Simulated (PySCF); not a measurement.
# C₄CoN₄: ligand-field states, part 2 of 3

PySCF 2.14.0. Atoms count from 0.

## (5) Ligand-field states: state-averaged CASSCF (angle to the S4 axis at 60°)

The job: settings as JSON, then the geometry in Å.

```
{"job": {"kind": "lf", "basis": {"metal": "x2c-TZVPall", "ligand": "x2c-SVPall"}, "nevpt": true, "reuse": true}, "charge": 0, "metal": "Co", "open_shell": "d5"}
Co     0.000000     0.000000     0.000000
C      1.108394     1.108394     0.905000
N      1.821808     1.821808     1.487500
C     -1.108394    -1.108394     0.905000
N     -1.821808    -1.821808     1.487500
C     -1.108394     1.108394    -0.905000
N     -1.821808     1.821808    -1.487500
C      1.108394    -1.108394    -0.905000
N      1.821808    -1.821808    -1.487500
```

Method: state-averaged CASSCF of the metal d shell, SC-NEVPT2 on the averaged canonical orbitals, state-interaction spin-orbit coupling.

Standard output:

```text
basis functions 160, electrons 79, active (5e, 5o)
start from the orbitals of the previous structure
stage 1: DIIS on the effective Fock matrix, level shift 0.30
cycle   1  E = -1748.2116508238  dE = -1.748e+03  max|g| = 5.103e+00
cycle   2  E = -1758.3369479194  dE = -1.013e+01  max|g| = 8.572e-01
cycle   3  E = -1759.5478314814  dE = -1.211e+00  max|g| = 1.014e+00
cycle   4  E = -1759.2017713818  dE =  3.461e-01  max|g| = 5.596e-01
cycle   5  E = -1758.9482029749  dE =  2.536e-01  max|g| = 1.063e+00
cycle   6  E = -1758.3411691941  dE =  6.070e-01  max|g| = 1.312e+00
cycle   7  E = -1758.1204534351  dE =  2.207e-01  max|g| = 9.747e-01
cycle   8  E = -1758.2252593262  dE = -1.048e-01  max|g| = 9.198e-01
cycle   9  E = -1758.5484398448  dE = -3.232e-01  max|g| = 1.015e+00
cycle  10  E = -1758.7526313863  dE = -2.042e-01  max|g| = 9.269e-01
...
cycle  35  E = -1760.4523046607  dE = -1.489e-04  max|g| = 2.724e-03
cycle  36  E = -1760.4523612518  dE = -5.659e-05  max|g| = 1.680e-03
cycle  37  E = -1760.4523771052  dE = -1.585e-05  max|g| = 8.342e-04
cycle  38  E = -1760.4523808269  dE = -3.722e-06  max|g| = 3.486e-04
cycle  39  E = -1760.4523817420  dE = -9.151e-07  max|g| = 2.271e-04
cycle  40  E = -1760.4523819492  dE = -2.072e-07  max|g| = 1.295e-04
cycle  41  E = -1760.4523820101  dE = -6.097e-08  max|g| = 4.623e-05
cycle  42  E = -1760.4523820248  dE = -1.469e-08  max|g| = 4.047e-05
cycle  43  E = -1760.4523820283  dE = -3.471e-09  max|g| = 1.952e-05
cycle  44  E = -1760.4523820286  dE = -3.108e-10  max|g| = 3.159e-05
cycle  45  E = -1760.4523820305  dE = -1.863e-09  max|g| = 7.635e-06
converged average energy = -1760.4523820305

 mult deg   label        CASSCF/cm-1   NEVPT2/cm-1
   2   2   2E                  0.0           0.0
   4   1   4A2             -9452.6       21131.3
   2   1   2B2              4459.5       22341.4
   4   1   4B2             -6037.2       23426.9
   2   1   2B2              3483.1       26318.3
   2   1   2B1              -923.3       28836.8
   2   1   2A1              1870.7       30645.9
   2   1   2A2              1447.2       31460.2
   4   2   4E              -1842.0       35276.4
   6   1   6A1            -19705.8       35337.5
   2   1   2A2              9043.7       36638.0
   4   2   4E               3296.6       38669.3
   4   2   4E              -4370.0       39222.7
   2   2   2E               7943.9       41999.6
   2   1   2B2             12903.2       44478.4
   2   1   2A1             11295.3       44500.8
   2   1   2B1              9199.2       45005.7
   2   2   2E              11034.4       47098.7
   2   2   2E               7361.1       49908.8
   4   1   4B2              3128.5       51107.9
   4   1   4A1              5172.3       53200.3
   2   1   2B2             15876.5       53313.6
   2   2   2E              13261.8       53320.0
   4   1   4B1              5483.8       54070.1
   4   1   4A1              3463.1       54927.4
   2   2   2E              21419.9       55004.1
   2   1   2B1             17080.8       55302.3
   2   2   2E              19851.0       55794.0
   2   2   2E              17675.9       58123.8
   4   1   4A2             14281.1       58125.8
   2   1   2B1             22161.3       60563.9
   2   1   2A1             16534.3       60836.7
   4   1   4B1             12256.9       60967.4
   4   1   4A1             12454.1       61180.4
   2   1   2A1             15108.2       61800.0
   4   2   4E              17867.5       63821.0
   2   1   2B2             20828.9       65839.6
   2   1   2A1             25413.7       67782.7
   2   1   2A2             22917.2       68329.1
   2   1   2A2             23862.6       69139.7
   2   1   2A1             34628.1       69315.8
   2   1   2A2             29465.2       69388.4
   2   1   2B1             28344.2       71270.7
   2   1   2B1             24039.4       72049.7
   2   1   2A1             31000.0       72424.6
   2   2   2E              28367.0       73196.2
   4   1   4B1             27090.9       73893.7
   2   1   2B2             34115.8       75359.8
   2   2   2E              31769.1       75811.6
   4   2   4E              26657.3       76202.1
   2   2   2E              35094.5       76980.7
   4   2   4E              31497.9       79345.5
   2   2   2E              41998.8       79812.3
   2   1   2T1             35097.6       81613.8
   2   1   2A1             38532.0       82206.7
   2   2   2E              35997.4       82289.8
   2   1   2A1             47017.1       82656.7
   4   1   4A2             34982.3       82975.5
   2   1   2B1             43365.3       84212.3
   2   2   2E              45485.2       85189.3

spin-orbit levels / cm-1
      0.00  x2  2E 1.00
    325.03  x2  2E 1.00
  21292.96  x2  4A2 1.00
  21303.90  x2  4A2 1.00
  22503.69  x2  2B2 1.00
  23593.85  x2  4B2 1.00
  23600.51  x2  4B2 1.00
  26482.04  x2  2B2 1.00
  29004.64  x2  2B1 1.00
  30796.55  x2  2A1 0.98
  31639.62  x2  2A2 0.99
  35048.93  x2  6A1 0.52 4E 0.48
  35144.86  x2  4E 0.52 6A1 0.48
  35188.60  x2  4E 0.58 6A1 0.42
  35308.00  x2  4E 0.93 2A2 0.06
  35757.37  x2  6A1 0.57 4E 0.43
  35831.16  x2  6A1 0.51 4E 0.48
  35932.16  x2  4E 0.52 6A1 0.47
  36867.38  x2  2A2 0.92 4E 0.06
  38788.50  x2  4E 0.98
  38827.67  x2  4E 1.00
  38852.27  x2  4E 0.99
  38870.41  x2  4E 0.97
  39376.00  x2  4E 0.96
  39406.97  x2  4E 0.99
  39468.94  x2  4E 0.99
  39559.41  x2  4E 0.97
  42093.96  x2  2E 1.00
  42227.21  x2  2E 0.99
  44656.24  x2  2B2 0.98
```

Wall time 18 s (1 thread of Arm Neoverse V1, shared host); peak memory 0.38 GiB.

Warnings kept with the result: an active orbital is not mainly the metal shell.

An active orbital is only 56 % metal, under the run's own bar for a metal shell, so levels, ζ, ground spin and magnetism of this run may not be those of the metal's shell and are not read here.

## (6) Ligand-field states: state-averaged CASSCF (angle to the S4 axis at 65°)

The job: settings as JSON, then the geometry in Å.

```
{"job": {"kind": "lf", "basis": {"metal": "x2c-TZVPall", "ligand": "x2c-SVPall"}, "nevpt": true, "reuse": true}, "charge": 0, "metal": "Co", "open_shell": "d5"}
Co     0.000000     0.000000     0.000000
C      1.159950     1.159950     0.764939
N      1.906548     1.906548     1.257289
C     -1.159950    -1.159950     0.764939
N     -1.906548    -1.906548     1.257289
C     -1.159950     1.159950    -0.764939
N     -1.906548     1.906548    -1.257289
C      1.159950    -1.159950    -0.764939
N      1.906548    -1.906548    -1.257289
```

Level: state-averaged CASSCF of the metal d shell, SC-NEVPT2 on the averaged canonical orbitals, state-interaction spin-orbit coupling.

Standard output:

```text
basis functions 160, electrons 79, active (5e, 5o)
start from the orbitals of the previous structure
stage 1: DIIS on the effective Fock matrix, level shift 0.30
cycle   1  E = -1754.4855118361  dE = -1.754e+03  max|g| = 3.071e+00
cycle   2  E = -1759.4288869036  dE = -4.943e+00  max|g| = 7.731e-01
cycle   3  E = -1759.7514245049  dE = -3.225e-01  max|g| = 8.448e-01
cycle   4  E = -1759.6056514950  dE =  1.458e-01  max|g| = 6.215e-01
cycle   5  E = -1759.6758987767  dE = -7.025e-02  max|g| = 7.310e-01
cycle   6  E = -1759.5049495338  dE =  1.709e-01  max|g| = 9.403e-01
cycle   7  E = -1759.3618121779  dE =  1.431e-01  max|g| = 1.042e+00
cycle   8  E = -1759.1438326708  dE =  2.180e-01  max|g| = 1.145e+00
cycle   9  E = -1758.7278656038  dE =  4.160e-01  max|g| = 1.326e+00
cycle  10  E = -1758.3637407315  dE =  3.641e-01  max|g| = 1.428e+00
...
cycle  48  E = -1760.4399313974  dE = -7.906e-05  max|g| = 2.748e-03
cycle  49  E = -1760.4399584858  dE = -2.709e-05  max|g| = 1.224e-03
cycle  50  E = -1760.4399662781  dE = -7.792e-06  max|g| = 5.588e-04
cycle  51  E = -1760.4399685053  dE = -2.227e-06  max|g| = 4.529e-04
cycle  52  E = -1760.4399692898  dE = -7.845e-07  max|g| = 1.744e-04
cycle  53  E = -1760.4399694932  dE = -2.034e-07  max|g| = 1.038e-04
cycle  54  E = -1760.4399695529  dE = -5.972e-08  max|g| = 6.215e-05
cycle  55  E = -1760.4399695690  dE = -1.605e-08  max|g| = 3.516e-05
cycle  56  E = -1760.4399695712  dE = -2.221e-09  max|g| = 4.644e-05
cycle  57  E = -1760.4399695747  dE = -3.513e-09  max|g| = 1.184e-05
cycle  58  E = -1760.4399695756  dE = -8.440e-10  max|g| = 4.986e-06
converged average energy = -1760.4399695756

 mult deg   label        CASSCF/cm-1   NEVPT2/cm-1
   2   2   2E                  0.4           0.4
   4   1   4B2             -9251.1       17676.8
   4   1   4A2            -12433.9       18294.5
   2   1   2B1             -3436.5       26266.8
   2   1   2A1              -855.7       27116.7
   2   1   2B2              5775.9       28457.6
   2   1   2A2             -1306.1       28772.6
   2   1   2B2              1120.8       29477.0
   2   1   2A2              6315.4       32294.0
   2   1   2B2             15526.4       36755.3
   4   2   4E              -9581.9       38227.7
   4   2   4E               2286.1       38491.5
   6   1   6A1            -17743.5       39176.9
   2   1   2A1              9310.3       40821.2
   4   2   4E               7412.1       45830.6
   2   1   2B1              8484.1       47151.1
   2   2   2E              13041.7       47699.9
   2   2   2E               2572.8       49194.5
   2   2   2E              17272.4       52350.6
   2   2   2E               9823.4       53270.6
   2   2   2E               7593.8       53470.7
   4   1   4B2              5367.7       55988.7
   4   1   4A1              6962.1       57292.1
   4   1   4A1              5305.5       57831.7
   4   1   4B1              7503.4       58209.5
   2   2   2E              24973.1       58591.9
   2   2   2E              22789.3       59721.5
   2   1   2B2             16977.4       60133.4
   4   1   4A2             16797.8       62599.4
   4   1   4B1             14045.1       64409.5
   2   1   2B1             22682.5       64813.5
   4   1   4A1             14430.5       65121.4
   2   1   2A1             17356.9       65262.8
   2   1   2B1             16405.9       66448.8
   2   1   2B1             26238.5       66928.5
   2   1   2A1             16889.8       67668.0
   2   1   2B2             22938.1       69438.7
   2   1   2A2             24380.5       71388.6
   2   1   2A1             26040.3       72005.1
   2   1   2A2             26456.2       73690.3
   2   2   2E              32982.4       73714.1
   2   1   2A2             31712.4       73982.0
   2   1   2B1             37849.5       74428.5
   2   1   2B1             30360.4       74539.6
   2   1   2A1             32611.7       76396.9
   4   2   4E              23134.8       76859.4
   2   1   2A1             35038.9       78059.2
   4   1   4B1             29366.2       78274.5
   4   2   4E              30902.2       78359.8
   4   2   4E              30557.3       79148.0
   2   1   2B2             36924.1       79321.9
   2   1   2A1             42971.8       82665.2
   2   2   2E              42655.6       84771.3
   2   2   2E              37217.3       84859.8
   2   2   2E              34511.3       85915.9
   2   2   2E              39969.2       85946.1
   2   1   2B1             47678.2       86136.6
   2   1   2A1             50766.8       86178.4
   4   1   4A2             42910.2       90952.7
   2   2   2E              47032.8       91165.9

spin-orbit levels / cm-1
      0.00  x2  2E 1.00
    313.41  x2  2E 1.00
  17842.43  x2  4B2 1.00
  17847.04  x2  4B2 1.00
  18456.18  x2  4A2 1.00
  18465.21  x2  4A2 1.00
  26427.09  x2  2B1 1.00
  27274.36  x2  2A1 0.99
  28609.20  x2  2B2 1.00
  28944.77  x2  2A2 1.00
  29638.98  x2  2B2 1.00
  32420.62  x2  2A2 0.99
  36818.67  x2  2B2 0.95 4E 0.04
  38300.08  x2  4E 0.94
  38351.28  x2  4E 0.44 4E 0.35 6A1 0.20
  38366.91  x2  4E 0.94 4E 0.04
  38389.61  x2  4E 0.66 4E 0.18 6A1 0.14
  38511.64  x2  4E 0.82 6A1 0.10 4E 0.09
  38550.23  x2  4E 0.58 4E 0.34 6A1 0.07
  38601.67  x2  4E 0.50 4E 0.43 6A1 0.06
  38623.23  x2  4E 0.99
  39515.39  x2  6A1 0.85 4E 0.13
  39585.83  x2  6A1 0.80 4E 0.18
  39709.36  x2  6A1 0.72 4E 0.24 4E 0.03
  41002.18  x2  2A1 0.99
  45988.28  x2  4E 1.00
  45999.22  x2  4E 1.00
  46007.49  x2  4E 1.00
  46015.04  x2  4E 1.00
  47282.83  x2  2B1 0.93 2E 0.06
```

It took 21 s on 1 thread of Arm Neoverse V1, shared host; peak memory 0.38 GiB.

Warnings kept with the result: an active orbital is not mainly the metal shell.

An active orbital is only 53 % metal, under the run's own bar for a metal shell, so levels, ζ, ground spin and magnetism of this run may not be those of the metal's shell and are not read here.

## (7) Ligand-field states: state-averaged CASSCF (angle to the S4 axis at 72°)

The job: settings as JSON, then the geometry in Å.

```
{"job": {"kind": "lf", "basis": {"metal": "x2c-TZVPall", "ligand": "x2c-SVPall"}, "nevpt": true, "reuse": true}, "charge": 0, "metal": "Co", "open_shell": "d5"}
Co     0.000000     0.000000     0.000000
C      1.217222     1.217222     0.559321
N      2.000683     2.000683     0.919326
C     -1.217222    -1.217222     0.559321
N     -2.000683    -2.000683     0.919326
C     -1.217222     1.217222    -0.559321
N     -2.000683     2.000683    -0.919326
C      1.217222    -1.217222    -0.559321
N      2.000683    -2.000683    -0.919326
```

Level: state-averaged CASSCF of the metal d shell, SC-NEVPT2 on the averaged canonical orbitals, state-interaction spin-orbit coupling.

Standard output:

```text
basis functions 160, electrons 79, active (5e, 5o)
start from the orbitals of the previous structure
stage 1: DIIS on the effective Fock matrix, level shift 0.30
cycle   1  E = -1752.0295278376  dE = -1.752e+03  max|g| = 3.478e+00
cycle   2  E = -1758.7744571603  dE = -6.745e+00  max|g| = 8.777e-01
cycle   3  E = -1759.0359548669  dE = -2.615e-01  max|g| = 1.223e+00
cycle   4  E = -1759.7443602338  dE = -7.084e-01  max|g| = 5.529e-01
cycle   5  E = -1759.8850450596  dE = -1.407e-01  max|g| = 4.901e-01
cycle   6  E = -1760.0540955362  dE = -1.691e-01  max|g| = 2.791e-01
cycle   7  E = -1760.1585769348  dE = -1.045e-01  max|g| = 1.879e-01
cycle   8  E = -1760.1715635197  dE = -1.299e-02  max|g| = 2.396e-01
cycle   9  E = -1760.1862354729  dE = -1.467e-02  max|g| = 1.513e-01
cycle  10  E = -1760.1733117273  dE =  1.292e-02  max|g| = 1.243e-01
...
cycle  33  E = -1760.4106365192  dE = -1.932e-05  max|g| = 1.250e-03
cycle  34  E = -1760.4106428784  dE = -6.359e-06  max|g| = 7.897e-04
cycle  35  E = -1760.4106448676  dE = -1.989e-06  max|g| = 4.195e-04
cycle  36  E = -1760.4106456167  dE = -7.491e-07  max|g| = 3.588e-04
cycle  37  E = -1760.4106458538  dE = -2.371e-07  max|g| = 1.329e-04
cycle  38  E = -1760.4106459061  dE = -5.231e-08  max|g| = 7.918e-05
cycle  39  E = -1760.4106459231  dE = -1.702e-08  max|g| = 5.007e-05
cycle  40  E = -1760.4106459291  dE = -5.957e-09  max|g| = 2.477e-05
cycle  41  E = -1760.4106459313  dE = -2.198e-09  max|g| = 2.228e-05
cycle  42  E = -1760.4106459317  dE = -4.120e-10  max|g| = 1.790e-05
cycle  43  E = -1760.4106459323  dE = -5.605e-10  max|g| = 6.177e-06
converged average energy = -1760.4106459323

 mult deg   label        CASSCF/cm-1   NEVPT2/cm-1
   4   1   4B2                 0.0           0.0
   4   1   4A2             -3057.5        3470.3
   2   1   2B1              6645.8       12030.1
   2   1   2A1              8869.6       12618.1
   2   2   2E              13846.1       13341.4
   2   2   2E              12774.6       13718.2
   2   1   2A2              8486.8       14287.3
   2   1   2B2             10948.9       15123.3
   2   1   2A2             16217.3       15827.8
   2   1   2B2             17181.4       16665.8
   4   2   4E              -4376.5       19670.9
   2   1   2A1             17376.0       31494.7
   2   2   2E               8260.2       32323.4
   6   1   6A1              -674.3       33741.4
   2   1   2B1             25244.7       35283.2
   2   2   2E              16464.6       37254.8
   4   2   4E              22945.9       37295.5
   2   1   2B2             37187.0       37922.7
   2   1   2B1             13256.8       43444.9
   2   2   2E              33135.1       45554.5
   2   1   2A1             27776.5       46195.1
   4   2   4E              27444.2       47595.7
   2   2   2E              34206.8       47800.0
   4   1   4A1             21975.0       50354.1
   4   1   4B2             23061.7       51595.5
   4   1   4B1             24625.4       53146.7
   4   1   4A1             23975.5       53178.6
   2   2   2E              38822.5       53940.0
   2   1   2B2             40791.8       58099.1
   4   1   4A2             34710.8       58247.5
   4   1   4B1             30972.4       58401.9
   2   2   2E              44271.0       58646.9
   2   1   2B1             38561.4       59927.2
   4   1   4A1             31525.5       59987.8
   2   1   2B2             33861.3       60662.3
   2   2   2E              47299.9       61632.9
   2   1   2A1             34056.7       62691.0
   2   1   2A1             39579.6       63081.3
   2   1   2A2             41035.5       65228.7
   2   1   2B1             45513.9       66669.6
   4   2   4E              37221.6       68922.4
   2   1   2B1             49048.3       69251.3
   2   1   2A2             44407.0       69281.8
   2   1   2A2             49306.9       69810.5
   2   1   2A1             49223.2       70261.4
   2   1   2A1             49588.1       70377.7
   4   2   4E              44642.7       72204.3
   4   1   4B1             47066.8       73965.3
   2   1   2B2             54982.9       75028.8
   2   2   2E              51602.7       75693.5
   2   2   2E              48438.8       76508.9
   2   1   2B1             69067.3       80022.4
   2   2   2E              58199.5       80026.8
   2   1   2B1             61090.4       80051.2
   4   2   4E              60471.1       80868.3
   2   1   2B2             58843.9       83107.3
   2   2   2E              61668.7       83252.6
   2   1   2A1             63905.5       83651.6
   2   1   2A2             71183.5       88154.0
   2   1   2A1             79185.3       90636.4

spin-orbit levels / cm-1
      0.00  x2  4B2 1.00
      3.14  x2  4B2 1.00
   3427.32  x2  4A2 0.99
   3456.20  x2  4A2 1.00
  11890.50  x2  2B1 0.92 2E 0.07
  12382.02  x2  2A1 0.83 2E 0.14
  13208.66  x2  2E 0.95
  13481.33  x2  2E 0.75 2E 0.14 2B1 0.06
  13794.46  x2  2E 0.85 2E 0.12
  13919.44  x2  2E 0.83 2A1 0.14
  14322.86  x2  2A2 0.97
  15185.58  x2  2B2 0.96 2E 0.03
  15837.54  x2  2A2 0.96
  16712.83  x2  2B2 0.97
  19600.45  x2  4E 0.99
  19675.37  x2  4E 0.99
  19752.46  x2  4E 1.00
  19863.39  x2  4E 0.99
  31497.82  x2  2A1 0.98
  32297.63  x2  2E 1.00
  32424.83  x2  2E 0.98
  33688.08  x2  6A1 0.98
  33719.69  x2  6A1 0.99
  33735.49  x2  6A1 0.99
  35309.47  x2  2B1 0.99
  37232.84  x2  2E 0.94 4E 0.04
  37233.18  x2  4E 0.97
  37281.23  x2  2E 0.52 4E 0.47
  37305.82  x2  4E 0.85 2B2 0.13
  37336.39  x2  4E 0.53 2E 0.46
```

Run time: 18 s. Hardware: 1 thread of Arm Neoverse V1, shared host; peak memory 0.38 GiB.

Warnings kept with the result: an active orbital is not mainly the metal shell.

An active orbital is only 53 % metal, under the run's own bar for a metal shell, so levels, ζ, ground spin and magnetism of this run may not be those of the metal's shell and are not read here.

(Part 2 of 3 ends here.)
